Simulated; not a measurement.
# BeAu: from a guess to a relaxed structure, part 2 of 2

Where does this trial cell of BeAu go when cell and atoms are let free?

DFT PBE, scalar-relativistic, plane waves, PAW. Earlier steps stand in the parts before.

### Step 4. Full relaxation

The end of the coarse run is made exact in the group found at a tolerance of 0.06 Å and reduced to its primitive cell.

Contents of input.yaml:

```yaml
crystal:
  lattice:
    - [0.0, 2.4311509947, 2.4311509947]
    - [2.4311509947, 0.0, 2.4311509947]
    - [2.4311509947, 2.4311509947, 0.0]
  atoms:
    - { symbol: Be, position: [0.5, 0.5, 0.5] }
    - { symbol: Au, position: [0.0, 0.0, 0.0] }
basis:
  ecutwfc: 420
kpoints:
  mp_grid: { grid: [20, 20, 20] }
hamiltonian:
  xc: pbe
scf:
  occupations: { method: gaussian, width: 0.1 }
output:
  forces: true
  stress: true
  eigenvalues: true
  write_density: true
  write_potential: true
  elf: true
  volumetric_format: npy
relax:
  adjacent_minimum: "off"
  f_tol: 0.01
  max_steps: 80
  cell: { stress_tol: 0.05 }
```

On the command line:

```console
> dft run input.yaml --threads 1 --pin off --max-ram 2048MiB --backend cpu --events-out ev --progress --plain --runs-dir out
```

Standard output:

```text
Warning: RAYON_NUM_THREADS=1 ignored (pool sized by the plan → 1); use --threads N
Engine: dft, aarch64-unknown-linux-gnu
Pseudopotentials: kind: paw
Pseudopotential: Be, paw, valence charge 2, recommended cutoff 420 eV (normal), Be.paw
Pseudopotential: Au, paw, valence charge 19, recommended cutoff 420 eV (normal), Au.paw
Functional definition: PBE
  parameter kappa = 0.804
  parameter beta = 0.06672455060314922
  exchange = pbe_x(kappa = kappa, mu = beta*pi^2/3)
  correlation = pbe_c(beta = beta)
Crystal: 2 atoms, lattice volume = 28.739 Å³
Basis set: ecut = 420 eV, 537 PW (Γ), exchange–correlation on 48×48×48 points (8 copies of the dense FFT grid, shifted against one another)
Bands: 15, of which v1, the nominal top of the filled ones, is band 11 counted from 1 (10 counted from 0)
Symmetry: 48 space group operations
Space group: Fm-3m (ITA 225), of the structure as read, at distance tolerance 3.1e-5 Å
k-points: 256 of 8000
Non-local potential: Be, projectors of the file, l = 0: 2, l = 1: 2, l = 2: 1
Non-local potential: Au, projectors of the file, l = 0: 3, l = 1: 2, l = 2: 2, l = 3: 1
PAW form: soft (Blöchl's): semilocal exchange-correlation on the pseudo side does not see the compensation charge
PAW one-centre angular grid: Be, 110 points (default); XC on 64 Gauss nodes
PAW one-centre angular grid: Au, 590 points (default); XC on 64 Gauss nodes
Initial density: superposition of atomic densities (neutral atoms: chi_scale 0, normalization atom), corrected by the library's trained network
Initial wavefunctions: pseudopotential atomic-orbital guess
Functional: x = pbe(κ = 0.804, μ = 0.2195149727645171), c = pbe(β = 0.06672455060314922)
SCF iter   1: F=—  HF=-13241.898529 eV  |F-HF|=—  |Δ(HF+E_count)|=         —  Δρ=3.02e-3  dr2=3.75e-3  ethr=1.77e-3  ⟨swp⟩=5.2  Hψ=19969  notcnv=0
preconditioner: auto → Kerker (q_TF=auto, 2.589 Å⁻¹)  [metal: Δε(μ)=0.037 eV  Ē_g=11.375 eV  σ=0.100 eV  W_gap=0.20  n_scr=14 (ndim 8)  ℏωp=25.0 eV  f_vac=0.000  D(μ)=0.53/eV (n_scr^D=0)]
SCF iter   2: F=—  HF=-13241.898071 eV  |F-HF|=—  |Δ(HF+E_count)|=   4.58e-4  Δρ=1.53e-3  dr2=8.06e-4  ethr=1.79e-5  ⟨swp⟩=1.5  Hψ=6402  notcnv=0
SCF iter   3: F=—  HF=-13241.897889 eV  |F-HF|=—  |Δ(HF+E_count)|=   1.82e-4  Δρ=5.29e-4  dr2=1.12e-4  ethr=3.84e-6  ⟨swp⟩=1.1  Hψ=3746  notcnv=0
SCF iter   4: F=—  HF=-13241.897851 eV  |F-HF|=—  |Δ(HF+E_count)|=   3.72e-5  Δρ=1.11e-4  dr2=3.78e-6  ethr=5.34e-7  ⟨swp⟩=2.0  Hψ=4477  notcnv=0
SCF iter   5: F=—  HF=-13241.897863 eV  |F-HF|=—  |Δ(HF+E_count)|=   1.17e-5  Δρ=2.44e-5  dr2=1.04e-7  ethr=1.80e-8  ⟨swp⟩=2.2  Hψ=5088  notcnv=0
SCF iter   6: F=-13241.897863 eV  HF=-13241.897863 eV  |F-HF|=7.46e-10  |Δ(HF+E_count)|=   2.13e-8  Δρ=4.09e-6  dr2=4.50e-9  ethr=4.76e-10  ⟨swp⟩=8.5  Hψ=20962  notcnv=0
SCF 1 converged in 6 iterations: F = -13241.897863 eV  dr2 = 4.50e-9
relax step   1: F+E_penalty+E_count = -13241.89786316 eV  Δ(F+E_penalty+E_count) = +0.000e0 eV  max|allowed force component| = 6.179e-30 eV/Å  Δτ_max = 0.0000 Å  P = -0.494 GPa  Ω = 28.739 Å³  (6 SCF iters, dr2 threshold 1.00e-7 eV, accepted)
Crystal: 2 atoms, lattice volume = 28.569 Å³
Initial density: handed on by an earlier stage of this run
Initial wavefunctions: those handed on with the density
iter 1 solved again at ethr=1.13e-6 eV; its pass at ethr=3.10e-3 eV (dr2=2.38e-4 eV) is discarded
SCF iter   1: F=—  HF=-13241.898172 eV  |F-HF|=—  |Δ(HF+E_count)|=         —  Δρ=8.03e-4  dr2=2.93e-4  ethr=1.13e-6  ⟨swp⟩=2.6  Hψ=23198  notcnv=0
preconditioner: auto → Kerker (q_TF=auto, 2.592 Å⁻¹)  [metal: Δε(μ)=0.041 eV  Ē_g=11.381 eV  σ=0.100 eV  W_gap=0.22  n_scr=14 (ndim 8)  ℏωp=25.0 eV  f_vac=0.000  D(μ)=0.52/eV (n_scr^D=0)]
SCF iter   2: F=—  HF=-13241.898105 eV  |F-HF|=—  |Δ(HF+E_count)|=   6.72e-5  Δρ=3.72e-4  dr2=5.34e-5  ethr=1.13e-6  ⟨swp⟩=1.9  Hψ=5190  notcnv=0
SCF iter   3: F=—  HF=-13241.898092 eV  |F-HF|=—  |Δ(HF+E_count)|=   1.34e-5  Δρ=1.25e-4  dr2=4.86e-6  ethr=2.54e-7  ⟨swp⟩=1.5  Hψ=4559  notcnv=0
SCF iter   4: F=-13241.898090 eV  HF=-13241.898090 eV  |F-HF|=6.13e-8  |Δ(HF+E_count)|=   1.47e-6  Δρ=2.24e-5  dr2=1.34e-7  ethr=9.52e-10  ⟨swp⟩=6.4  Hψ=23183  notcnv=0
SCF 2 converged in 4 iterations: F = -13241.898090 eV  dr2 = 1.34e-7
relax step   2: F+E_penalty+E_count = -13241.89809019 eV  Δ(F+E_penalty+E_count) = -2.270e-4 eV  max|allowed force component| = 3.279e-30 eV/Å  Δτ_max = 0.0000 Å  P = +0.166 GPa  Ω = 28.569 Å³  energy of the carried Pulay correction = +5.190e-5 eV  (4 SCF iters, dr2 threshold 2.00e-7 eV, accepted)
Crystal: 2 atoms, lattice volume = 28.611 Å³
iter 1 solved again at ethr=6.94e-8 eV; its pass at ethr=3.10e-3 eV (dr2=1.46e-5 eV) is discarded
SCF iter   1: F=—  HF=-13241.898095 eV  |F-HF|=—  |Δ(HF+E_count)|=         —  Δρ=2.07e-4  dr2=1.87e-5  ethr=6.94e-8  ⟨swp⟩=2.6  Hψ=23168  notcnv=0
preconditioner: auto → Kerker (q_TF=auto, 2.591 Å⁻¹)  [metal: Δε(μ)=0.043 eV  Ē_g=11.382 eV  σ=0.100 eV  W_gap=0.23  n_scr=14 (ndim 8)  ℏωp=25.0 eV  f_vac=0.000  D(μ)=0.52/eV (n_scr^D=0)]
SCF iter   2: F=—  HF=-13241.898100 eV  |F-HF|=—  |Δ(HF+E_count)|=   5.65e-6  Δρ=9.22e-5  dr2=3.04e-6  ethr=6.94e-8  ⟨swp⟩=2.0  Hψ=5309  notcnv=0
SCF iter   3: F=—  HF=-13241.898099 eV  |F-HF|=—  |Δ(HF+E_count)|=   9.01e-7  Δρ=3.05e-5  dr2=2.43e-7  ethr=1.45e-8  ⟨swp⟩=1.7  Hψ=4897  notcnv=0
SCF iter   4: F=-13241.898099 eV  HF=-13241.898099 eV  |F-HF|=2.50e-9  |Δ(HF+E_count)|=   6.14e-8  Δρ=5.08e-6  dr2=6.11e-9  ethr=3.28e-10  ⟨swp⟩=7.1  Hψ=20232  notcnv=0
SCF 3 converged in 4 iterations: F = -13241.898099 eV  dr2 = 6.11e-9
relax step   3: F+E_penalty+E_count = -13241.89809923 eV  Δ(F+E_penalty+E_count) = -9.045e-6 eV  max|allowed force component| = 2.350e-30 eV/Å  Δτ_max = 0.0000 Å  P = -0.000 GPa  Ω = 28.611 Å³  energy of the carried Pulay correction = +3.888e-5 eV  (4 SCF iters, dr2 threshold 6.89e-8 eV, accepted)
Initial wavefunctions: pseudopotential atomic-orbital guess (no wavefunctions were taken with the density)
iter 1 solved again at ethr=4.95e-8 eV; its pass at ethr=3.10e-3 eV (dr2=1.04e-5 eV) is discarded
SCF iter   1: F=—  HF=-13241.898050 eV  |F-HF|=—  |Δ(HF+E_count)|=         —  Δρ=1.13e-5  dr2=1.14e-8  ethr=4.95e-8  ⟨swp⟩=3.0  Hψ=30193  notcnv=0
preconditioner: auto → Kerker (q_TF=auto, 2.591 Å⁻¹)  [metal: Δε(μ)=0.042 eV  Ē_g=11.379 eV  σ=0.100 eV  W_gap=0.23  n_scr=14 (ndim 8)  ℏωp=25.0 eV  f_vac=0.000  D(μ)=0.52/eV (n_scr^D=0)]
SCF iter   2: F=—  HF=-13241.898063 eV  |F-HF|=—  |Δ(HF+E_count)|=   1.36e-5  Δρ=6.19e-6  dr2=4.04e-9  ethr=5.44e-11  ⟨swp⟩=2.3  Hψ=6093  notcnv=0
SCF iter   3: F=—  HF=-13241.898063 eV  |F-HF|=—  |Δ(HF+E_count)|=  4.87e-10  Δρ=1.10e-6  dr2=5.11e-10  ethr=1.92e-11  ⟨swp⟩=2.0  Hψ=6321  notcnv=0
SCF iter   4: F=—  HF=-13241.898063 eV  |F-HF|=—  |Δ(HF+E_count)|=  1.16e-10  Δρ=5.37e-7  dr2=1.13e-10  ethr=2.43e-12  ⟨swp⟩=1.0  Hψ=3851  notcnv=0
SCF iter   5: F=-13241.898063 eV  HF=-13241.898063 eV  |F-HF|=1.09e-11  |Δ(HF+E_count)|=  3.64e-11  Δρ=2.12e-7  dr2=1.85e-11  ethr=1.00e-12  ⟨swp⟩=4.0  Hψ=16402  notcnv=0
SCF 4 converged in 5 iterations: F = -13241.898063 eV  dr2 = 1.85e-11
relax step   4: F+E_penalty+E_count = -13241.89806334 eV  Δ(F+E_penalty+E_count) = +3.589e-5 eV  max|allowed force component| = 1.003e-30 eV/Å  Δτ_max = 0.0000 Å  P = -0.001 GPa  Ω = 28.611 Å³  stress off target by 8.22e-4 GPa  SCF on the basis re-selected at this cell (its energy is not comparable with the rows above)  (5 SCF iters)
basis re-selected at this cell: Δ(F+E_penalty+E_count) = +3.589e-5 eV, ΔP = -0.001 GPa vs the last step (what re-selecting the basis moved, of the pressure what is left beyond the Pulay correction that the steps carried, after the strain that the cell walked since its last selection, with what the two solves' SCF thresholds leave and, on support functions, any second-order correction that the steps lacked; it is no measure of the basis error at this ecutwfc). This SCF's stress stands 8.22e-4 GPa from its target on what of the cell is left free (relax.cell.stress_tol is 5.00e-2 GPa) and its largest allowed force component is 1.00e-30 eV/Å (relax.f_tol is 1.00e-2 eV/Å): within both
SCF converged after 5 iterations
Free energy (F): -13241.898063 eV
Harris-Foulkes:  -13241.898063 eV  (|F-HF|=1.09e-11)
Internal energy: -13241.895440 eV  (E = F + TS)
E sigma→0 (E₀):  -13241.896752 eV
Entropy (-TS):   -0.002623 eV (-1.312 meV/atom)
Fermi energy:    14.437368 eV
--- Per-component energies (eV) ---
  E_band       = -318.072568
  E_kinetic    = 623.002001
  E_local      = -2288.055750  (includes V_loc(G=0)·N_el)
  E_nonlocal   = 75.905144
  E_hartree    = 964.406154
  E_xc         = -247.619897
  E_vxc        = -295.858272  (∫ρ·V_xc dr)
  E_paw        = -9765.065570  (= ΣΔE_a)
  E_vpaw       = -361.879615  (= ΣTr[D̂ρ^β])
  E_aug_tail   = 0.001370  (compensation charges beyond the density's cutoff)
  E_ewald      = -2604.468893
  E_smearing   = -0.002623  (= −TS)
  E_closure    = 0.000000  (closes the sum)
  Σ components = -13241.898063   (vs F -13241.898063, Δ=0.00e0)
--- Forces (eV/Å), atoms counted from 1 ---
  atom   1  Be     0.00000000    -0.00000000    -0.00000000
  atom   2  Au    -0.00000000     0.00000000     0.00000000
  max |Σ_I F_I| component: 1.15e-30 eV/Å
--- Stress (GPa, compression-positive) ---
       -0.000822       0.000000      -0.000000
        0.000000      -0.000822       0.000000
        0.000000       0.000000      -0.000822
  P = ⅓ Tr σ = -0.0008 GPa (-0.008 kbar)
--- Band table (eV; the first three rows and the last of 256) ---
  k-point 0: bands = ["-91.8269", "-43.2327", "-43.2327", "-43.2327", "4.6609", "9.3799", "9.3799", "9.3799", "9.6743", "9.6743", "19.2817", "19.2817", "19.2817", "25.6963", "29.2135"]
  k-point 1: bands = ["-91.8269", "-43.2333", "-43.2328", "-43.2328", "4.7122", "9.3632", "9.3924", "9.3924", "9.6566", "9.6566", "19.1693", "19.3446", "19.3446", "25.6675", "29.2106"]
  k-point 2: bands = ["-91.8269", "-43.2351", "-43.2331", "-43.2331", "4.8647", "9.3173", "9.4083", "9.4083", "9.6279", "9.6279", "18.8320", "19.5275", "19.5275", "25.5453", "28.8801"]
  k-point 255: bands = ["-91.8261", "-43.2495", "-43.2495", "-43.2426", "7.8576", "9.0206", "9.0206", "9.1178", "10.7499", "13.1532", "14.2127", "14.2127", "16.7386", "24.9132", "27.0129"]
--- Relaxed structure (3 steps of the walk, 3 accepted, 1 SCFs on fresh bases) ---
  F+E_penalty+E_count = -13241.89806334 eV   max|allowed force component| = 1.003e-30 eV/Å   (the final SCF, on the basis selected at the relaxed cell)
  cell:  # Å, volume = 28.6114 Å³
    - [-1.4776578895397212e-33, 2.4275598139533208, 2.4275598139533208]
    - [2.4275598139533208, -1.019074406579116e-34, 2.4275598139533208]
    - [2.4275598139533208, 2.4275598139533208, -3.5667604230269127e-34]
  atoms:
    - { symbol: Be, position: [0.5, 0.5, 0.5] }
    - { symbol: Au, position: [1.0562513797434132e-34, -9.242199572754939e-35, -9.242199572755044e-35] }
```

Run time: 23 s. Hardware: 1 thread of Arm Neoverse V1, shared host; peak memory 0.39 GiB.

Relaxation path:

```csv
step,energy from step 1 (eV/cell),largest force component (eV/Å),pressure (GPa),volume (Å³)
1,0.0000,0.0000,-0.49,28.74
2,-0.0002,0.0000,0.17,28.57
3,-0.0002,0.0000,0.00,28.61
4,-0.0002,0.0000,0.00,28.61
```

Step 1 is the start. Step 4 repeats the geometry before it on a plane-wave basis chosen anew for that cell, so its energy need not be comparable with the rows above.

Lengths and angles in the start's conventional setting:

|  | before | after | change |
| --- | --- | --- | --- |
| a (Å) | 4.862 | 4.855 | -0.1 % |
| b (Å) | 4.862 | 4.855 | -0.1 % |
| c (Å) | 4.862 | 4.855 | -0.1 % |
| volume (Å³/atom) | 14.37 | 14.31 | -0.4 % |
| shortest distance (Å) | 2.431 | 2.428 | -0.1 % |
| space group (0.01 Å) | Fm-3m | Fm-3m | same |

Forces and stress were held to the start's 48 operations: a distortion of lower symmetry was not tested.

The maps below are laid out on this run's own conventional cell (a, b, c = 4.855, 4.855, 4.855 Å).

Density in a lattice plane of the grid's cell (edges 4.86 and 4.86 Å, at 0.000 of the third edge), which holds Be and Au.

Ten even steps from '0' (0.04 e/Å³) to '9' (15.10 e/Å³):
```
875210000000000000001257
543100000000000000000134
211000000000000000000011
000000000000000000000000
000000000000000000000000
000000000000000000000000
000000000011211000000000
000000000134543100000000
000000001257875210000000
000000001368986310000000
000000001257875210000000
000000000134543100000000
000000000011211000000000
000000000000000000000000
000000000000000000000000
000000000000000000000000
211000000000000000000011
543100000000000000000134
875210000000000000001257
986310000000000000001368
```
Columns run along the first of these edges and rows up along the second, over one cell in 24 and 20 even steps from the bottom left corner. Atoms in the plane (fractional): Be at (0.00, 0.50), Be at (0.50, 0.00), Au at (0.00, 0.00), Au at (0.50, 0.50).

ELF in the same plane.

Ten even steps from '0' (0.00) to '9' (0.80):
```
887654456310001365445678
776544455431113455444567
555443344455555444334455
444333233456665433233344
444432223444444432223444
665433233344444333233456
555444334455555443344455
113455444567776544455431
001365445678887654456310
000366445679997654466300
001365445678887654456310
113455444567776544455431
555444334455555443344455
665433233344444333233456
444432223444444432223444
444333233456665433233344
555443344455555444334455
776544455431113455444567
887654456310001365445678
997654466300000366445679
```
Columns run along the first of these edges and rows up along the second, over one cell in 24 and 20 even steps from the bottom left corner. Atoms in the plane (fractional): Be at (0.00, 0.50), Be at (0.50, 0.00), Au at (0.00, 0.00), Au at (0.50, 0.50).

Both are smooth fields of the valence electrons: close to the nuclei they are not physical.

Outside the cores ELF peaks at 0.54 on the Be–Au line, 0.9 Å from Be.

### Step 5. Changed: mp_grid.grid [13, 13, 13]

Contents of input.yaml:

```yaml
crystal:
  lattice:
    - [0.0, 2.427559814, 2.427559814]
    - [2.427559814, 0.0, 2.427559814]
    - [2.427559814, 2.427559814, 0.0]
  atoms:
    - { symbol: Be, position: [0.5, 0.5, 0.5] }
    - { symbol: Au, position: [0.0, 0.0, 0.0] }
basis:
  ecutwfc: 420
kpoints:
  mp_grid: { grid: [13, 13, 13] }
hamiltonian:
  xc: pbe
scf:
  occupations: { method: gaussian, width: 0.1 }
output:
  forces: true
  eigenvalues: true
  stress: true
```

On the command line:

```console
> dft run input.yaml --threads 1 --pin off --max-ram 2048MiB --backend cpu --events-out ev --progress --plain --runs-dir out
```

Standard output (excerpt; [...] marks lines left out):

```text
Warning: RAYON_NUM_THREADS=1 ignored (pool sized by the plan → 1); use --threads N
[...]
[... 4 set-up lines as earlier in the session ...]
[...]
Crystal: 2 atoms, lattice volume = 28.611 Å³
Basis set: ecut = 420 eV, 537 PW (Γ), exchange–correlation on 48×48×48 points (8 copies of the dense FFT grid, shifted against one another)
Bands: 15, of which v1, the nominal top of the filled ones, is band 11 counted from 1 (10 counted from 0)
[... 2 set-up lines as earlier in the session ...]
k-points: 84 of 2197
[...]
SCF iter   1: F=—  HF=-13241.902500 eV  |F-HF|=—  |Δ(HF+E_count)|=         —  Δρ=3.13e-3  dr2=4.07e-3  ethr=1.77e-3  ⟨swp⟩=5.2  Hψ=6557  notcnv=0
[...]
SCF iter   6: F=-13241.901732 eV  HF=-13241.901732 eV  |F-HF|=9.22e-10  |Δ(HF+E_count)|=   2.05e-8  Δρ=4.13e-6  dr2=4.55e-9  ethr=4.76e-10  ⟨swp⟩=5.7  Hψ=4639  notcnv=0
[...]
SCF converged after 6 iterations
Free energy (F): -13241.901732 eV
[...]
E sigma→0 (E₀):  -13241.900592 eV
Entropy (-TS):   -0.002281 eV (-1.140 meV/atom)
Fermi energy:    14.421568 eV
[...]
--- Forces (eV/Å), atoms counted from 1 ---
  atom   1  Be     0.00000000    -0.00000000     0.00000000
  atom   2  Au    -0.00000000     0.00000000    -0.00000000
[...]
--- Stress (GPa, compression-positive) ---
        0.013117      -0.000000       0.000000
        0.000000       0.013117       0.000000
        0.000000      -0.000000       0.013117
  P = ⅓ Tr σ = 0.0131 GPa (0.131 kbar)
--- Band table (eV; the first three rows and the last of 84) ---
  k-point 0: bands = ["-91.8243", "-43.2302", "-43.2302", "-43.2302", "4.6609", "9.3818", "9.3818", "9.3818", "9.6762", "9.6762", "19.2801", "19.2801", "19.2801", "25.6966", "29.2121"]
[...]
```

It took 1.7 s on 1 thread of Arm Neoverse V1, shared host; peak memory 0.3 GiB.

| run | ending | energy change | pressure (GPa) | gap (eV) | force (eV/Å) | cycles | time |
| --- | --- | --- | --- | --- | --- | --- | --- |
| step 4 | converged | 0 | 0.0 | 0.00 | 0.00 | - | 23 s |
| variant | converged | -1.8 meV/atom | 0.0 | 0.00 | 0.00 | 6 | 1.7 s |

Changing the k-point mesh moves the energy by -1.8 meV/atom. Sampling errors of the energy have no fixed sign.

### Step 6. Results

What follows sums up all 2 parts. Changes of volume or cell count from the first structure of part 1.

| quantity | value |
| --- | --- |
| symmetry at the end (tolerance 0.05 Å) | space group Fm-3m (No. 225) |
| conventional cell | a = 4.855 Å, b = 4.855 Å, c = 4.855 Å, α = 90.00°, β = 90.00°, γ = 90.00° |
| volume | 14.31 Å³/atom |
| energy over the elements | +0.10 eV/atom |
| gap on the mesh | none (metal) |

The space group Fm-3m (No. 225) is kept, and the volume per atom grows by 12.2 % from the first guess. The formation energy is positive, so the separate elements lie lower. No finished test with a distortion of lower symmetry is shown, so the end may be a saddle point. Spin-orbit coupling is left out for Au.
